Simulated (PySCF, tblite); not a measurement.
# C₅H₁₃GaSi: geometry, infrared bands and NMR shifts

Aim: predict the infrared bands and NMR shifts of C₅H₁₃GaSi (`C[CH2][Ga]1[CH2]C[SiH2][CH2]1`).

Programs: tblite 0.8.0 and PySCF 2.14.0, with density-fitted response routines of our own. Each step states its level of theory. These are calculated values for one molecule in the gas phase, unless marked as measured. Atoms count from 0, in the outputs and in this text.

### 1 The molecule as given

20 atoms, charge 0, multiplicity 1; geometry from: force field or distance geometry start.

Bonds of the start (Å): C0–C1 1.52, C1–Ga2 1.97, Ga2–C3 2.00, C3–C4 1.50, C4–Si5 1.87, Si5–C6 1.88, C6–Ga2 2.04, C0–H7 1.10, C0–H8 1.12, C0–H9 1.10, C1–H10 1.11, C1–H11 1.11, C3–H12 1.07, C3–H13 1.09, C4–H14 1.11, C4–H15 1.10, Si5–H16 1.46, Si5–H17 1.46, C6–H18 1.13, C6–H19 1.11.

### 2 Geometry optimisation with GFN2-xTB

What the job is given:

```
{"job": {"kind": "relax", "xc": "GFN2-xTB", "basis": "xTB"}, "charge": 0, "multiplicity": 1}
C      2.632800    -0.843400     0.047400
C      2.124100     0.443200    -0.590000
Ga     0.429800     0.605500     0.406200
C     -1.080500     1.787600    -0.178100
C     -2.288100     0.936900     0.055300
Si    -1.783400    -0.697700    -0.696000
C     -0.460900    -1.221600     0.532400
H      2.123600    -1.689500    -0.443100
H      2.326000    -0.807800     1.124600
H      3.728400    -0.958900    -0.020000
H      1.716900     0.254800    -1.608600
H      2.898300     1.235300    -0.573500
H     -0.761000     1.897900    -1.198200
H     -0.984300     2.668200     0.457800
H     -2.405500     0.761200     1.146100
H     -3.226300     1.334200    -0.349100
H     -1.232100    -0.561600    -2.044800
H     -2.872600    -1.669700    -0.707700
H     -0.920600    -1.289300     1.558900
H      0.030000    -2.174700     0.257800
```

Launch:

```console
$ OMP_NUM_THREADS=1 python probes_run.py task.json out
```

The driver reads the jobs from task.json and runs them one after another.

The log of the run:

```text
step      E/eV     max force
  0    -548.20242    1.787
  1    -548.36667    1.248
  2    -548.52068    0.953
  3    -548.63550    0.921
  4    -548.75030    0.965
  5    -548.82364    0.694
  6    -548.88200    0.505
  7    -548.92477    0.552
  8    -548.96663    0.379
  9    -549.00165    0.417
 10    -549.03328    0.419
 11    -549.05998    0.431
 12    -549.08723    0.373
 13    -549.11387    0.370
 14    -549.13649    0.334
 15    -549.15585    0.345
 16    -549.17473    0.403
 17    -549.19349    0.374
 18    -549.21187    0.352
 19    -549.22625    0.243
 20    -549.23652    0.237
 21    -549.24543    0.198
 22    -549.25352    0.220
 23    -549.26064    0.214
 24    -549.26744    0.239
 25    -549.27435    0.203
 26    -549.28108    0.236
 27    -549.28695    0.222
 28    -549.29183    0.230
 29    -549.29667    0.183
 30    -549.30283    0.253
 31    -549.31107    0.303
 32    -549.32056    0.360
 33    -549.32927    0.322
 34    -549.33634    0.177
 35    -549.34223    0.189
 36    -549.34749    0.214
 37    -549.35288    0.284
 38    -549.35851    0.249
 39    -549.36351    0.140
 40    -549.36717    0.123
 41    -549.36988    0.117
 42    -549.37263    0.160
 43    -549.37554    0.151
 44    -549.37820    0.133
 45    -549.38033    0.114
 46    -549.38220    0.116
 47    -549.38407    0.129
 48    -549.38637    0.115
 49    -549.38826    0.116
 50    -549.39021    0.094
 51    -549.39211    0.124
 52    -549.39414    0.115
 53    -549.39625    0.141
 54    -549.39856    0.153
 55    -549.40121    0.132
 56    -549.40425    0.173
 57    -549.40749    0.163
 58    -549.41068    0.183
 59    -549.41341    0.150
 60    -549.41551    0.120
 61    -549.41719    0.126
 62    -549.41876    0.130
 63    -549.42055    0.126
 64    -549.42338    0.095
 65    -549.42473    0.096
 66    -549.42649    0.094
 67    -549.42814    0.120
 68    -549.43038    0.115
 69    -549.43267    0.122
 70    -549.43484    0.113
 71    -549.43684    0.106
 72    -549.43870    0.132
 73    -549.44053    0.116
 74    -549.44199    0.081
 75    -549.44318    0.088
 76    -549.44429    0.084
 77    -549.44536    0.081
 78    -549.44605    0.059
 79    -549.44664    0.058
 80    -549.44728    0.065
 81    -549.44818    0.081
 82    -549.44925    0.093
 83    -549.45045    0.116
 84    -549.45170    0.117
 85    -549.45289    0.079
 86    -549.45404    0.101
 87    -549.45533    0.085
 88    -549.45729    0.106
 89    -549.45857    0.081
 90    -549.46013    0.076
 91    -549.46176    0.084
 92    -549.46391    0.086
 93    -549.46645    0.103
 94    -549.46919    0.104
 95    -549.47066    0.150
 96    -549.47272    0.087
 97    -549.47391    0.080
 98    -549.47567    0.082
 99    -549.47642    0.089
100    -549.47765    0.083
101    -549.47847    0.066
102    -549.47926    0.056
103    -549.47999    0.056
104    -549.48067    0.068
105    -549.48133    0.052
106    -549.48185    0.037
107    -549.48215    0.028
108    -549.48236    0.031
109    -549.48253    0.026
110    -549.48271    0.027
111    -549.48292    0.032
112    -549.48315    0.031
113    -549.48338    0.033
114    -549.48359    0.029
115    -549.48379    0.029
116    -549.48396    0.032
117    -549.48408    0.027
118    -549.48418    0.020
119    -549.48427    0.019
120    -549.48435    0.020
121    -549.48446    0.028
122    -549.48458    0.029
123    -549.48472    0.025
124    -549.48483    0.025
125    -549.48492    0.022
126    -549.48501    0.024
127    -549.48515    0.029
128    -549.48538    0.050
129    -549.48571    0.064
130    -549.48610    0.055
131    -549.48647    0.035
132    -549.48680    0.032
133    -549.48711    0.037
134    -549.48740    0.046
135    -549.48759    0.029
136    -549.48771    0.019
137    -549.48777    0.016
138    -549.48785    0.017
139    -549.48792    0.018
140    -549.48800    0.016
141    -549.48806    0.015
142    -549.48811    0.013
143    -549.48816    0.013
144    -549.48821    0.016
145    -549.48824    0.019
146    -549.48828    0.017
147    -549.48831    0.013
148    -549.48835    0.012
149    -549.48838    0.012
150    -549.48840    0.012
151    -549.48843    0.009
```

Hardware: 1 thread of Intel Xeon at 2.50GHz, shared host.

Relaxation path: (not every step is listed)

```csv
step,energy from step 0 (eV),largest force (eV/Å)
0,0.0000,1.7866
1,-0.1643,1.2484
2,-0.3183,0.9531
3,-0.4331,0.9215
4,-0.5479,0.9651
5,-0.6212,0.6938
6,-0.6796,0.5051
7,-0.7224,0.5524
8,-0.7642,0.3795
21,-1.0430,0.1979
34,-1.1339,0.1766
47,-1.1816,0.1287
60,-1.2131,0.1199
73,-1.2381,0.1162
86,-1.2516,0.1009
99,-1.2740,0.0886
112,-1.2807,0.0312
125,-1.2825,0.0215
138,-1.2854,0.0173
146,-1.2859,0.0175
147,-1.2859,0.0127
148,-1.2859,0.0121
149,-1.2860,0.0119
150,-1.2860,0.0117
151,-1.2860,0.0095
```

Distances of close pairs at the start and the end, largest changes first:

```csv
bond,before (Å),after (Å),change (Å)
Ga2–Si5,2.795,3.051,+0.256
C1–Ga2,1.972,2.081,+0.109
Ga2–C3,2.005,2.073,+0.068
C4–Si5,1.868,1.917,+0.048
C3–C4,1.495,1.534,+0.038
C6–H18,1.127,1.093,-0.034
Ga2–C6,2.037,2.070,+0.033
C0–H8,1.121,1.092,-0.029
```

The final coordinates are the input of the step that follows.

### 3 Harmonic vibrations with GFN2-xTB

What the job is given:

```
{"job": {"kind": "ir", "xc": "GFN2-xTB", "basis": "xTB"}, "charge": 0, "multiplicity": 1}
C      3.139768    -0.818075     0.136429
C      2.471638     0.521602    -0.187627
Ga     0.403327     0.299231    -0.250148
C     -1.093899     1.686049    -0.611520
C     -2.355085     1.077444     0.014220
Si    -2.437475    -0.811524    -0.301051
C     -0.681662    -1.432250     0.080101
H      2.908982    -1.558425    -0.632103
H      2.779024    -1.205126     1.091692
H      4.224583    -0.718273     0.197487
H      2.838896     0.900495    -1.150420
H      2.750247     1.270712     0.564819
H     -1.242129     1.792504    -1.695084
H     -0.905096     2.695333    -0.226548
H     -2.329226     1.236570     1.096649
H     -3.253954     1.577138    -0.354116
H     -2.769870    -1.059026    -1.717062
H     -3.469108    -1.402257     0.566541
H     -0.594337    -1.774320     1.114381
H     -0.389772    -2.267122    -0.559070
```

The log of the run:

```text
mode    cm-1     km/mol
  1      14.8      0.00
  2      48.7      0.07
  3      60.3      0.47
  4     108.6      0.62
  5     159.5      1.20
  6     185.7      5.91
  7     195.7      1.65
  8     225.2     12.02
  9     302.1      6.23
 10     413.7      8.41
 11     434.7     13.25
 12     474.7     20.06
 13     496.7    105.86
 14     528.2     78.04
 15     566.1     19.32
 16     568.8     26.06
 17     610.3    114.57
 18     657.6    105.64
 19     683.6     64.51
 20     736.7     52.56
 21     753.0    202.31
 22     798.5    206.69
 23     894.4     17.60
 24     908.9      0.21
 25     955.6     57.06
 26     969.7      8.20
 27    1025.4      2.33
 28    1028.8     28.36
 29    1035.7      4.23
 30    1074.3     17.22
 31    1196.3     32.03
 32    1214.6      4.31
 33    1221.5      4.88
 34    1267.5      2.83
 35    1405.1      0.53
 36    1424.2      2.35
 37    1455.2      1.35
 38    1458.2      0.40
 39    1480.6      1.69
 40    1491.1      1.43
 41    1496.4      3.17
 42    2150.8    327.51
 43    2183.5    424.41
 44    2870.1     42.19
 45    2877.6     57.18
 46    2892.5     68.12
 47    2897.1     45.84
 48    2926.9     17.03
 49    2933.2     84.33
 50    2945.2     22.74
 51    2953.6     89.80
 52    2973.2     42.19
 53    2976.9     58.50
 54    2986.8     49.72
```

The strongest bands and the atoms that carry them (share of the mass-weighted mode):

```csv
cm⁻¹,km/mol,atoms
497,105.9,"C6 38 %, Ga2 14 %, C1 12 %, H19 11 %"
610,114.6,"H13 22 %, C3 18 %, H12 13 %"
658,105.6,"H16 33 %, C4 23 %, H17 17 %"
753,202.3,"H16 46 %, H17 42 %"
798,206.7,"H15 21 %, C4 18 %, Si5 17 %, H14 15 %"
2151,327.5,H16 97 %
2184,424.4,H17 97 %
2954,89.8,"H15 70 %, H14 16 %"
```

### 4 Nuclear shieldings: PBE0/pcSseg-1

Same as in step 3 but for these lines:

```diff
@@ -1,2 +1,2 @@
-{"job": {"kind": "ir", "xc": "GFN2-xTB", "basis": "xTB"}, "charge": 0, "multiplicity": 1}
+{"job": {"kind": "nmr", "xc": "PBE0", "basis": "pcSseg-1"}, "charge": 0, "multiplicity": 1}
 C      3.139768    -0.818075     0.136429
```

Level: GIAO PBE0/pcSseg-1 NMR shielding, non-relativistic, gas phase.

The log of the run:

```text
coarse grid: 71864 points
cycle   1  E = -2411.6952451303  dE = -2.823e-01  |g| = 1.089e+00  |ddm| = 4.011e+00
cycle   2  E = -2411.5914091150  dE =  1.038e-01  |g| = 1.326e+00  |ddm| = 1.518e+00
cycle   3  E = -2411.8422566120  dE = -2.508e-01  |g| = 7.752e-02  |ddm| = 9.540e-01
cycle   4  E = -2411.8430778250  dE = -8.212e-04  |g| = 2.831e-02  |ddm| = 7.947e-02
cycle   5  E = -2411.8432815863  dE = -2.038e-04  |g| = 7.829e-03  |ddm| = 3.187e-02
cycle   6  E = -2411.8432975102  dE = -1.592e-05  |g| = 1.571e-03  |ddm| = 8.361e-03
cycle   7  E = -2411.8432980503  dE = -5.401e-07  |g| = 5.369e-04  |ddm| = 1.701e-03
final grid: 151096 points
cycle   8  E = -2411.8432973251  dE = -2.800e-08  |g| = 6.518e-04  |ddm| = 1.929e-03
cycle   9  E = -2411.8432972739  dE =  5.119e-08  |g| = 8.011e-04  |ddm| = 1.107e-03
cycle  10  E = -2411.8432974222  dE = -1.483e-07  |g| = 5.985e-05  |ddm| = 6.476e-04
cycle  11  E = -2411.8432974232  dE = -9.668e-10  |g| = 8.020e-06  |ddm| = 6.139e-05
converged SCF energy = -2411.8432974232

GIAO shielding tensors (ppm)
atom      isotropic    diamagn.    paramagn.     s11        s22        s33       span
  0 C      171.825     246.140     -74.314    161.752    169.100    184.624     22.872
  1 C      163.658     253.672     -90.014    146.199    164.655    180.121     33.922
  2 Ga    1018.736    2638.775   -1620.040    906.771    975.899   1173.536    266.764
  3 C      166.984     253.713     -86.729    151.958    169.506    179.489     27.531
  4 C      175.104     251.266     -76.162    163.745    174.699    186.869     23.125
  5 Si     383.795     879.156    -495.361    328.482    395.544    427.360     98.878
  6 C      195.673     256.547     -60.874    166.846    197.759    222.415     55.569
  7 H       30.145      30.194      -0.049     25.609     29.310     35.515      9.906
  8 H       30.158      30.535      -0.377     25.459     29.610     35.405      9.946
  9 H       30.069      26.716       3.354     24.596     27.620     37.991     13.394
 10 H       30.270      31.419      -1.148     25.619     29.290     35.903     10.284
 11 H       30.313      31.844      -1.531     25.568     29.338     36.033     10.465
 12 H       31.194      31.982      -0.788     26.020     29.029     38.533     12.514
 13 H       30.036      31.777      -1.740     24.633     28.646     36.831     12.198
 14 H       31.078      31.331      -0.253     26.381     28.615     38.239     11.858
 15 H       30.101      28.475       1.626     24.222     27.910     38.171     13.949
 16 H       27.590      29.061      -1.470     23.636     25.305     33.830     10.194
 17 H       27.019      28.323      -1.303     23.050     24.820     33.188     10.137
 18 H       32.186      31.829       0.357     25.989     29.023     41.545     15.556
 19 H       31.653      31.494       0.158     25.761     28.802     40.395     14.634
```

Wall time 2.3 min (1 thread of Intel Xeon at 2.50GHz, shared host); peak memory 0.89 GiB.

Shifts follow as δ = σ(reference) − σ, with reference shieldings (ppm) from runs at the same level and on the same kind of geometry: 1H TMS 31.72, 13C TMS 186.9, 29Si TMS 349.2. The references are single molecules in the gas phase. Atoms listed in one row are averaged.

```csv
atoms,environment,σ (ppm),δ (ppm)
C1,sp3 CH2 bonded to Ga,163.7,23.3
C3,sp3 CH2 bonded to Ga,167.0,19.9
C0,methyl carbon,171.8,15.1
C4,sp3 CH2 bonded to Si,175.1,11.8
C6,sp3 CH2 bonded to Ga and Si,195.7,-8.7
"H16, H17","hydrogen on a silicon bonded to 2 C, in a 5-membered ring",27.30,4.41
"H7, H8, H9",hydrogen on a methyl carbon,30.12,1.59
"H10, H11",hydrogen on an sp3 CH2 bonded to Ga,30.29,1.43
"H14, H15",hydrogen on an sp3 CH2 bonded to Si,30.59,1.13
"H12, H13",hydrogen on an sp3 CH2 bonded to Ga,30.62,1.10
"H18, H19",hydrogen on an sp3 CH2 bonded to Ga and Si,31.92,-0.20
Ga2,"Ga bonded to 3 C, in a 5-membered ring",1019,–
Si5,"silicon bonded to 2 C, 2 H, in a 5-membered ring",383.8,-34.6
```

The run also stored atomic charges by several schemes (e):

```csv
atoms,Mulliken,IAO,Hirshfeld,ESP fit
C0,-0.27,-0.40,-0.13,0.15
C1,-0.64,-0.51,-0.18,-0.30
Ga2,0.92,0.75,0.50,0.59
C3,-0.58,-0.53,-0.19,-0.60
C4,-0.50,-0.53,-0.17,0.15
Si5,0.67,0.74,0.31,0.30
C6,-0.89,-0.82,-0.29,-0.23
```

Mayer bond orders: C0–C1 1.03, C1–Ga2 0.82, Ga2–C3 0.84, C3–C4 1.00, C4–Si5 0.91, Si5–C6 0.92, C6–Ga2 0.82.

Ring of atoms Ga2, C3, C4, Si5, C6: NICS(0) -2.2, NICS(1) -2.7, NICS(1)zz -0.6 ppm (means of both faces).

### 5 Summary of results

| quantity | value |
| --- | --- |
| strongest single infrared mode (GFN2-xTB) | 2184 cm⁻¹, 424 km/mol |
| zero-point energy (GFN2-xTB) | 98.1 kcal/mol |
| 13C shifts against TMS (PBE0/pcSseg-1) | 23.3, 19.9, 15.1, 11.8, -8.7 ppm |
| 1H shifts against TMS (PBE0/pcSseg-1, means over atoms taken as alike) | 4.41, 1.59, 1.43, 1.13, 1.10, -0.20 ppm |
| 29Si shifts against TMS (PBE0/pcSseg-1) | -34.6 ppm |
| shieldings of Ga (PBE0/pcSseg-1) | Ga2 1018.7 ppm |

The optimisation took 151 steps and gained 1.286 eV; among the close pairs (by a distance rule), Ga2–Si5 changed most, from 2.795 to 3.051 Å. No mode is imaginary among the 54: a minimum at this level. The strongest single mode, at 2184 cm⁻¹, moves mainly H17. GFN2-xTB is a fitted tight-binding method: band positions and strengths are rough. Its intensities can rank the bands wrongly. At PBE0/pcSseg-1: The largest span, 267 ppm, is at Ga2, where the paramagnetic term is -1620 ppm. Spin-orbit coupling is left out, which matters for shieldings and couplings at and beside the heavy atoms.
